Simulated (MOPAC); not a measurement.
**C2H3BClFS (SMILES F/C=C(\Cl)BS) at PM6-D3H4 (COSMO acetone)**

Wanted: a structure relaxation of C2H3BClFS. 

The results are computed with MOPAC 23.2.5.

10 further runs of the same task are left out: 3 that didn't finish, 7 set aside as unsound or not needed.

## (1) The system as given

C2H3BClFS: 9 atoms, total charge 0, spin state singlet. As SMILES, `F/C=C(\Cl)BS`. The run starts from this shape.

Bond lengths: F1–C2 1.359 Å, C2–C3 1.339 Å, C3–Cl4 1.761 Å, C3–B5 1.580 Å, B5–S6 1.894 Å, C2–H7 1.087 Å, B5–H8 1.182 Å, S6–H9 1.402 Å. Angles: F1–C2–C3 120.7°, C2–C3–Cl4 119.2°, C2–C3–B5 119.8°, Cl4–C3–B5 121.0°, C3–B5–S6 124.2°, F1–C2–H7 118.3°, C3–C2–H7 121.0°, C3–B5–H8 118.7°, S6–B5–H8 117.1°, B5–S6–H9 97.1°.

## (2) A geometry optimisation at PM6-D3H4 (COSMO acetone)

calc.mop reads:

```
PM6-D3H4 EPS=20.5 CYCLES=200 BFGS AUX(PRECISION=6) T=10M THREADS=1


F    0.000000  1    0.000000  1    0.000000  1     0   0   0
C    1.359454  1    0.000000  1    0.000000  1     1   0   0
C    1.338982  1  120.677241  1    0.000000  1     2   1   0
Cl   1.761375  1  119.228457  1  359.996841  1     3   2   1
B    1.579745  1  119.765242  1  179.997099  1     3   2   1
S    1.893739  1  124.176959  1  180.014079  1     5   3   2
H    1.086665  1  118.291647  1  179.997763  1     2   1   3
H    1.182203  1  118.685985  1    0.006565  1     5   3   2
H    1.402207  1   97.069274  1    0.135022  1     6   5   3
```

Launch:

```
obabel -:"FC=C(Cl)BS" --gen3d -omopin -xk "PM6-D3H4 EPS=20.5 CYCLES=200 BFGS AUX(PRECISION=6) T=10M THREADS=1" -O calc.mop
mopac calc.mop
```

calc.out:

```text
MOPAC v23.2.5
PM6-D3H4 CALCULATION RESULTS
[...]
           Empirical Formula: C2 H3 F Cl B S  =     9 atoms
      MOLECULAR POINT GROUP   :   Cs
[...]
 CYCLE:     1 TIME:   0.023 TIME LEFT: 10.00M  GRAD.:    11.998 HEAT: -58.23379
[...]
 CYCLE:     4 TIME:   0.023 TIME LEFT: 10.00M  GRAD.:     2.478 HEAT: -58.62314
[...]
     SCF FIELD WAS ACHIEVED
[...]
          FINAL HEAT OF FORMATION =        -58.62624 KCAL/MOL =    -245.29218 KJ/MOL
          VAN DER WAALS AREA      =        140.48 SQUARE ANGSTROMS
          DIELECTRIC ENERGY       =         -0.29820 EV
          COSMO AREA              =        140.48 SQUARE ANGSTROMS
          COSMO VOLUME            =        131.93 CUBIC ANGSTROMS
          GRADIENT NORM           =          1.03746          =       0.34582 PER ATOM
          IONIZATION POTENTIAL    =          9.833638 EV
          HOMO LUMO ENERGIES (EV) =         -9.834 -0.884
          NO. OF FILLED LEVELS    =         17
          MOLECULAR WEIGHT        =        124.3671         POINT GROUP:  Cs
[...]
                             CARTESIAN COORDINATES
   1    F        0.009999997     0.009999998     0.010000000
   2    C        1.346227719     0.009999998     0.010000000
   3    C        1.999720004     1.176570461     0.010000000
   4   Cl        1.113192881     2.648184091     0.009657338
   5    B        3.542375203     1.146544241     0.012027651
   6    S        4.586013150     2.577862879     0.010599987
   7    H        1.751013535    -1.003939734     0.010443580
   8    H        4.107996360     0.100042950     0.014418033
   9    H        3.721467748     3.624608359     0.007488426
           Empirical Formula: C2 H3 F Cl B S  =     9 atoms
      MOLECULAR POINT GROUP   :   Cs
[...]
              NET ATOMIC CHARGES AND DIPOLE CONTRIBUTIONS
  ATOM NO.   TYPE          CHARGE      No. of ELECS.   s-Pop       p-Pop       d-Pop
    1          F          -0.160636        7.1606     1.96871     5.19193
    2          C           0.106864        3.8931     1.15987     2.73327
    3          C          -0.210088        4.2101     1.14605     3.06404
    4         Cl          -0.079508        7.0795     1.98791     5.08480     0.00680
    5          B           0.168273        2.8317     1.07498     1.75674
    6          S          -0.365868        6.3659     1.90493     4.32675     0.13418
    7          H           0.193056        0.8069     0.80694
    8          H           0.095279        0.9047     0.90472
    9          H           0.252628        0.7474     0.74737
 DIPOLE           X         Y         Z       TOTAL
 POINT-CHG.     1.064    -2.292     0.000     2.526
 HYBRID        -0.672     0.708    -0.001     0.976
 SUM            0.392    -1.583    -0.001     1.631
[...]
 * JOB ENDED NORMALLY *
[...]
```

Run time: 0.16 s. Hardware: 1 thread of Arm Neoverse N1, shared host.

The path in brief:

```csv
step,energy from the first frame kept (eV)
0,0.0000
1,-0.0132
2,-0.0168
3,-0.0169
```

After the run. Bond lengths: F1–C2 1.336 Å, C2–C3 1.337 Å, C3–Cl4 1.718 Å, C3–B5 1.543 Å, B5–S6 1.771 Å, C2–H7 1.092 Å, B5–H8 1.190 Å, S6–H9 1.358 Å. Angles: F1–C2–C3 119.3°, C2–C3–Cl4 119.7°, C2–C3–B5 118.1°, Cl4–C3–B5 122.2°, C3–B5–S6 125.0°, F1–C2–H7 111.8°, C3–C2–H7 129.0°, C3–B5–H8 119.5°, S6–B5–H8 115.5°, B5–S6–H9 104.3°.

## (3) Outcome

At PM6-D3H4 (COSMO acetone):

```
         quantity           value
    dipole moment          1.63 D
      HOMO energy        -9.83 eV
      LUMO energy        -0.88 eV
    HOMO–LUMO gap         8.95 eV
heat of formation  -58.6 kcal/mol
```

At the final geometry: Bond lengths: F1–C2 1.336 Å, C2–C3 1.337 Å, C3–Cl4 1.718 Å, C3–B5 1.543 Å, B5–S6 1.771 Å, C2–H7 1.092 Å, B5–H8 1.190 Å, S6–H9 1.358 Å. Angles: F1–C2–C3 119.3°, C2–C3–Cl4 119.7°, C2–C3–B5 118.1°, Cl4–C3–B5 122.2°, C3–B5–S6 125.0°, F1–C2–H7 111.8°, C3–C2–H7 129.0°, C3–B5–H8 119.5°, S6–B5–H8 115.5°, B5–S6–H9 104.3°. 
